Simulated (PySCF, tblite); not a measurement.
# C₅H₁₂BrNSi: geometry, infrared bands and NMR shifts

What infrared bands and NMR shifts should C₅H₁₂BrNSi (`C/C=N\[C@@H](CC)[SiH2]Br`) show?

The runs use tblite 0.8.0 and PySCF 2.14.0, with density-fitted response routines of our own; the level of theory stands in each step. All values are computed, except where a source is named. Atoms are numbered from 0 throughout.

### Step 1. Starting geometry

20 atoms, charge 0, multiplicity 1; geometry from: force field or distance geometry start.

Bonds of the start (Å): C0–C1 1.50, C1–N2 1.27, N2–C3 1.49, C3–C4 1.55, C4–C5 1.52, C3–Si6 1.91, Si6–Br7 2.23, C0–H8 1.09, C0–H9 1.08, C0–H10 1.09, C1–H11 1.12, C3–H12 1.08, C4–H13 1.09, C4–H14 1.11, C5–H15 1.10, C5–H16 1.09, C5–H17 1.09, Si6–H18 1.50, Si6–H19 1.48.

### Step 2. Optimising the geometry with GFN2-xTB

What the job is given:

```
{"job": {"kind": "relax", "xc": "GFN2-xTB", "basis": "xTB"}, "charge": 0, "multiplicity": 1}
C      2.337100    -0.705300    -0.632000
C      1.749600    -0.415700     0.714100
N      0.616900     0.085000     1.016900
C     -0.357100     0.500200    -0.028200
C     -1.703100    -0.198500     0.301700
C     -1.638700    -1.710200     0.117200
Si    -0.493600     2.402200    -0.029600
Br     1.463300     3.269200    -0.643900
H      2.102200    -1.738400    -0.902900
H      3.411500    -0.596900    -0.569400
H      1.957300    -0.024900    -1.400600
H      2.378200    -0.742500     1.576300
H     -0.064500     0.192800    -1.018300
H     -2.015700     0.026300     1.318300
H     -2.488500     0.196600    -0.369400
H     -0.929100    -2.160800     0.833700
H     -2.616200    -2.150400     0.306500
H     -1.328600    -1.978600    -0.897500
H     -0.871200     2.939000     1.315700
H     -1.515000     2.821600    -1.011600
```

Command:

```bash
$ OMP_NUM_THREADS=1 python probes_run.py task.json out
```

One launch serves the whole session: the jobs run in the order shown.

Standard output:

```text
step      E/eV     max force
  0    -696.19583    1.590
  1    -696.27484    0.855
  2    -696.29817    0.723
  3    -696.31362    0.362
  4    -696.33044    0.263
  5    -696.33882    0.206
  6    -696.34369    0.137
  7    -696.34696    0.155
  8    -696.34948    0.128
  9    -696.35112    0.083
 10    -696.35241    0.077
 11    -696.35362    0.107
 12    -696.35493    0.133
 13    -696.35641    0.116
 14    -696.35809    0.093
 15    -696.35988    0.109
 16    -696.36158    0.096
 17    -696.36300    0.086
 18    -696.36407    0.078
 19    -696.36488    0.080
 20    -696.36562    0.078
 21    -696.36640    0.070
 22    -696.36726    0.091
 23    -696.36816    0.085
 24    -696.36903    0.076
 25    -696.36984    0.069
 26    -696.37062    0.060
 27    -696.37135    0.065
 28    -696.37197    0.055
 29    -696.37243    0.040
 30    -696.37280    0.051
 31    -696.37316    0.054
 32    -696.37352    0.044
 33    -696.37379    0.035
 34    -696.37398    0.030
 35    -696.37415    0.032
 36    -696.37436    0.042
 37    -696.37461    0.047
 38    -696.37484    0.040
 39    -696.37502    0.032
 40    -696.37517    0.026
 41    -696.37531    0.028
 42    -696.37544    0.024
 43    -696.37557    0.032
 44    -696.37571    0.036
 45    -696.37589    0.037
 46    -696.37607    0.036
 47    -696.37619    0.025
 48    -696.37627    0.029
 49    -696.37635    0.028
 50    -696.37644    0.026
 51    -696.37655    0.025
 52    -696.37667    0.036
 53    -696.37679    0.038
 54    -696.37691    0.031
 55    -696.37701    0.028
 56    -696.37709    0.017
 57    -696.37715    0.022
 58    -696.37723    0.026
 59    -696.37734    0.037
 60    -696.37748    0.037
 61    -696.37762    0.027
 62    -696.37774    0.028
 63    -696.37786    0.028
 64    -696.37801    0.037
 65    -696.37819    0.036
 66    -696.37838    0.033
 67    -696.37856    0.033
 68    -696.37875    0.037
 69    -696.37895    0.035
 70    -696.37914    0.030
 71    -696.37928    0.020
 72    -696.37938    0.025
 73    -696.37946    0.021
 74    -696.37952    0.016
 75    -696.37957    0.014
 76    -696.37961    0.019
 77    -696.37966    0.018
 78    -696.37970    0.012
 79    -696.37974    0.013
 80    -696.37977    0.012
 81    -696.37979    0.014
 82    -696.37982    0.014
 83    -696.37984    0.010
```

Along the way: (not every step is listed)

| step | energy from step 0 (eV) | largest force (eV/Å) |
| --- | --- | --- |
| 0 | 0.0000 | 1.5895 |
| 1 | -0.0790 | 0.8548 |
| 2 | -0.1023 | 0.7234 |
| 3 | -0.1178 | 0.3621 |
| 4 | -0.1346 | 0.2627 |
| 5 | -0.1430 | 0.2056 |
| 6 | -0.1479 | 0.1368 |
| 7 | -0.1511 | 0.1550 |
| 8 | -0.1536 | 0.1279 |
| 15 | -0.1640 | 0.1093 |
| 22 | -0.1714 | 0.0909 |
| 29 | -0.1766 | 0.0399 |
| 36 | -0.1785 | 0.0417 |
| 43 | -0.1797 | 0.0317 |
| 50 | -0.1806 | 0.0259 |
| 57 | -0.1813 | 0.0218 |
| 64 | -0.1822 | 0.0366 |
| 71 | -0.1834 | 0.0205 |
| 78 | -0.1839 | 0.0122 |
| 79 | -0.1839 | 0.0130 |
| 80 | -0.1839 | 0.0121 |
| 81 | -0.1840 | 0.0136 |
| 82 | -0.1840 | 0.0136 |
| 83 | -0.1840 | 0.0102 |

Close pairs (by a distance rule), those that changed most:

| bond | before (Å) | after (Å) | change (Å) |
| --- | --- | --- | --- |
| N2–C3 | 1.488 | 1.433 | -0.055 |
| Si6–H18 | 1.497 | 1.451 | -0.046 |
| C1–H11 | 1.116 | 1.087 | -0.029 |
| C3–H12 | 1.077 | 1.102 | +0.025 |
| C3–C4 | 1.552 | 1.530 | -0.022 |
| Si6–H19 | 1.478 | 1.458 | -0.020 |
| C1–N2 | 1.275 | 1.257 | -0.017 |
| C5–H15 | 1.105 | 1.088 | -0.017 |

The next job starts from the end point, and lists it.

### Step 3. Harmonic vibrations with GFN2-xTB

What the job is given:

```
{"job": {"kind": "ir", "xc": "GFN2-xTB", "basis": "xTB"}, "charge": 0, "multiplicity": 1}
C      2.407235    -0.617021    -0.584638
C      1.711440    -0.357330     0.718180
N      0.545142     0.058270     0.937724
C     -0.390566     0.413153    -0.087863
C     -1.746750    -0.207017     0.253468
C     -1.712888    -1.725136     0.122011
Si    -0.482479     2.315444     0.010418
Br     1.396161     3.126242    -0.847704
H      2.135127    -1.609503    -0.948122
H      3.483059    -0.588575    -0.440179
H      2.139898     0.114134    -1.344030
H      2.289212    -0.575612     1.612170
H     -0.094451     0.072647    -1.093379
H     -2.004088     0.060605     1.279900
H     -2.512384     0.201285    -0.411084
H     -0.944875    -2.137102     0.773068
H     -2.671901    -2.154373     0.403034
H     -1.490986    -2.016636    -0.903481
H     -0.520262     2.783787     1.383452
H     -1.540794     2.853416    -0.835979
```

Standard output:

```text
mode    cm-1     km/mol
  1    -101.2      1.34
  2      30.9      6.07
  3      69.1      4.47
  4      76.7      2.12
  5      95.9      1.98
  6     154.8      2.88
  7     167.7      8.00
  8     198.6      0.81
  9     256.5      0.50
 10     321.2      6.01
 11     367.2      0.75
 12     444.9     14.65
 13     473.9     55.69
 14     493.4     58.93
 15     593.6      6.54
 16     602.1      7.38
 17     721.4    427.92
 18     743.1     73.55
 19     755.3    246.00
 20     805.0      7.20
 21     825.6      5.22
 22     941.7      4.77
 23     967.6      7.12
 24    1009.3     20.85
 25    1020.7      3.57
 26    1071.6     13.87
 27    1085.6     20.80
 28    1117.1     24.19
 29    1125.8     11.09
 30    1209.9      8.95
 31    1256.9      1.08
 32    1300.0      0.25
 33    1339.0      5.78
 34    1348.7      4.17
 35    1388.1     36.67
 36    1411.6      1.89
 37    1462.6      3.46
 38    1476.0      0.07
 39    1483.5      3.52
 40    1500.5      3.07
 41    1505.7      2.61
 42    1737.2     80.51
 43    2310.1    273.72
 44    2374.2    193.45
 45    2821.4     66.33
 46    2958.7     47.10
 47    2985.5     17.72
 48    2988.1     16.82
 49    2998.1     33.42
 50    3020.3     48.44
 51    3032.1     46.29
 52    3037.9     23.15
 53    3041.2     28.51
 54    3056.9     12.11
```

Which atoms move in the most intense modes:

| cm⁻¹ | km/mol | atoms |
| --- | --- | --- |
| 493 | 58.9 | N2 26 %, Si6 21 %, H19 19 %, H18 16 % |
| 721 | 427.9 | H19 48 %, H18 40 % |
| 743 | 73.5 | C3 22 %, H18 15 %, H11 14 %, H19 12 % |
| 755 | 246.0 | H19 36 %, H18 34 % |
| 1737 | 80.5 | C1 54 %, N2 44 % |
| 2310 | 273.7 | H19 96 % |
| 2374 | 193.4 | H18 96 % |
| 2821 | 66.3 | H12 93 % |

### Step 4. Shielding tensors: PBE0/pcSseg-1

Same as in step 3 but for these lines:

```diff
@@ -1,2 +1,2 @@
-{"job": {"kind": "ir", "xc": "GFN2-xTB", "basis": "xTB"}, "charge": 0, "multiplicity": 1}
+{"job": {"kind": "nmr", "xc": "PBE0", "basis": "pcSseg-1"}, "charge": 0, "multiplicity": 1}
 C      2.407235    -0.617021    -0.584638
```

With the program's defaults for keys left out, this is: GIAO PBE0/pcSseg-1 NMR shielding, non-relativistic, gas phase.

Standard output:

```text
coarse grid: 74432 points
cycle   1  E = -3115.0804427115  dE = -4.634e-01  |g| = 7.947e-01  |ddm| = 4.002e+00
cycle   2  E = -3115.0613671302  dE =  1.908e-02  |g| = 6.252e-01  |ddm| = 9.947e-01
cycle   3  E = -3115.1218005825  dE = -6.043e-02  |g| = 2.821e-01  |ddm| = 7.536e-01
cycle   4  E = -3115.1379105218  dE = -1.611e-02  |g| = 8.218e-02  |ddm| = 2.630e-01
cycle   5  E = -3115.1393892587  dE = -1.479e-03  |g| = 1.505e-02  |ddm| = 7.639e-02
cycle   6  E = -3115.1394362736  dE = -4.701e-05  |g| = 2.390e-03  |ddm| = 1.317e-02
cycle   7  E = -3115.1394371343  dE = -8.607e-07  |g| = 8.258e-04  |ddm| = 2.813e-03
final grid: 156496 points
cycle   8  E = -3115.1395152033  dE = -4.622e-08  |g| = 9.875e-04  |ddm| = 2.876e-03
cycle   9  E = -3115.1395150547  dE =  1.486e-07  |g| = 1.273e-03  |ddm| = 1.954e-03
cycle  10  E = -3115.1395154205  dE = -3.658e-07  |g| = 2.228e-04  |ddm| = 1.132e-03
cycle  11  E = -3115.1395154313  dE = -1.077e-08  |g| = 2.231e-05  |ddm| = 1.914e-04
cycle  12  E = -3115.1395154314  dE = -9.823e-11  |g| = 8.045e-06  |ddm| = 3.088e-05
converged SCF energy = -3115.1395154314

GIAO shielding tensors (ppm)
atom      isotropic    diamagn.    paramagn.     s11        s22        s33       span
  0 C      168.521     253.228     -84.707    148.429    172.859    184.273     35.844
  1 C       20.554     253.490    -232.936    -85.632     22.734    124.561    210.193
  2 N     -113.479     332.266    -445.745   -435.347   -135.012    229.920    665.267
  3 C      126.152     253.270    -127.118    104.900    128.454    145.101     40.202
  4 C      158.519     248.260     -89.741    149.786    154.352    171.420     21.634
  5 C      171.388     246.956     -75.569    153.558    172.815    187.789     34.231
  6 Si     362.427     878.552    -516.125    312.991    372.542    401.747     88.756
  7 Br    2796.532    3125.830    -329.298   2621.627   2875.399   2892.570    270.943
  8 H       30.034      31.087      -1.052     25.590     28.642     35.871     10.281
  9 H       29.905      28.905       1.000     27.123     27.606     34.986      7.862
 10 H       29.133      32.530      -3.397     24.041     30.042     33.317      9.276
 11 H       23.729      31.301      -7.571     20.626     24.928     25.632      5.006
 12 H       28.109      35.708      -7.599     25.995     28.511     29.821      3.826
 13 H       29.817      31.623      -1.806     24.838     29.880     34.734      9.896
 14 H       30.059      31.403      -1.344     24.582     30.238     35.357     10.775
 15 H       30.524      31.012      -0.487     25.469     30.591     35.512     10.042
 16 H       30.584      28.039       2.545     25.528     27.608     38.616     13.087
 17 H       31.160      30.700       0.460     27.107     29.295     37.078      9.971
 18 H       26.754      28.483      -1.729     21.935     25.721     32.607     10.672
 19 H       26.488      28.443      -1.955     21.420     25.959     32.086     10.667
```

It took 56 s on 1 thread of Arm Neoverse V1, shared host; peak memory 0.96 GiB.

Shifts follow as δ = σ(reference) − σ, with reference shieldings (ppm) from runs at the same level and on the same kind of geometry: ¹H TMS 31.72, ¹³C TMS 186.9, ²⁹Si TMS 349.2, ¹⁵N NH3 267.7, ⁷⁹Br HBr 2622. The references are single molecules in the gas phase, so shifts against H2O, NH3, PH3, H3PO4 or CFCl3 are not on the usual liquid scales and can be off by tens of ppm. Atoms listed in one row are averaged.

| atoms | environment | σ (ppm) | δ (ppm) | δ scaled to CDCl3 |
| --- | --- | --- | --- | --- |
| C1 | C=N carbon | 20.6 | 166.4 | 160.5 |
| C3 | sp3 CH bonded to N and Si | 126.2 | 60.8 | 57.4 |
| C4 | sp3 CH2 | 158.5 | 28.4 | 25.8 |
| C0 | methyl carbon | 168.5 | 18.4 | 16.0 |
| C5 | methyl carbon | 171.4 | 15.5 | 13.2 |
| H11 | hydrogen on a C=N carbon | 23.73 | 7.99 | 7.64 |
| H19 | hydrogen on a silicon bonded to C, Br | 26.49 | 5.23 | – |
| H18 | hydrogen on a silicon bonded to C, Br | 26.75 | 4.96 | – |
| H12 | hydrogen on an sp3 CH bonded to N and Si | 28.11 | 3.61 | 3.51 |
| H8, H9, H10 | hydrogen on a methyl carbon | 29.69 | 2.03 | 2.02 |
| H13 | hydrogen on an sp3 CH2 | 29.82 | 1.90 | 1.90 |
| H14 | hydrogen on an sp3 CH2 | 30.06 | 1.66 | 1.67 |
| H15, H16, H17 | hydrogen on a methyl carbon | 30.76 | 0.96 | 1.01 |
| N2 | imine nitrogen | -113.5 | 381.2 | – |
| Si6 | silicon bonded to C, Br, 2 H | 362.4 | -13.3 | – |
| Br7 | bromine bonded to Si | 2797 | -174 | – |

The scaled column applies a straight-line fit of computed shieldings to shifts measured in CDCl3, with any fitted terms for Cl, Br or S neighbours (root-mean-square error 0.16 ppm for H, 1.9 ppm for C).

Charges from the same density, by scheme (e):

| atoms | Mulliken | IAO | Hirshfeld | ESP fit |
| --- | --- | --- | --- | --- |
| C0 | -0.29 | -0.47 | -0.12 | -0.53 |
| C1 | 0.02 | 0.03 | 0.05 | 0.46 |
| N2 | -0.40 | -0.29 | -0.15 | -0.65 |
| C3 | -0.37 | -0.27 | -0.07 | 0.10 |
| C4 | -0.22 | -0.25 | -0.07 | 0.14 |
| C5 | -0.25 | -0.42 | -0.12 | -0.42 |
| Si6 | 0.77 | 0.74 | 0.33 | 0.00 |
| Br7 | -0.39 | -0.28 | -0.12 | -0.13 |

Mayer bond orders: C0–C1 1.03, C1–N2 1.95, N2–C3 0.95, C3–C4 1.01, C4–C5 1.06, C3–Si6 0.85, Si6–Br7 0.91.

### Step 5. Results

| quantity | value |
| --- | --- |
| strongest single infrared mode (GFN2-xTB) | 721 cm⁻¹, 428 km/mol |
| zero-point energy (GFN2-xTB) | 99.5 kcal/mol |
| ¹³C shifts against TMS (PBE0/pcSseg-1) | 166.4, 60.8, 28.4, 18.4, 15.5 ppm |
| ¹H shifts against TMS (PBE0/pcSseg-1, means over atoms taken as alike) | 7.99, 5.23, 4.96, 3.61, 2.03, 1.90, 1.66, 0.96 ppm |
| ¹⁵N shifts against NH3 (PBE0/pcSseg-1) | 381.2 ppm |
| ²⁹Si shifts against TMS (PBE0/pcSseg-1) | -13.3 ppm |
| ⁷⁹Br shifts against HBr (PBE0/pcSseg-1) | -174 ppm |

The optimisation took 83 steps and gained 0.184 eV; among the close pairs (by a distance rule), N2–C3 changed most, from 1.488 to 1.433 Å. The lowest mode is imaginary (101i cm⁻¹), so the xTB geometry is not a minimum. The strongest single mode, at 721 cm⁻¹, moves mainly H19 and H18. Unscaled tight-binding wavenumbers are off by several per cent, some by more. Its intensities can rank the bands wrongly. At PBE0/pcSseg-1: The largest span, 665 ppm, is at N2, where the paramagnetic term is -446 ppm. Spin-orbit coupling is left out, which matters for shieldings and couplings at and beside the heavy atoms.
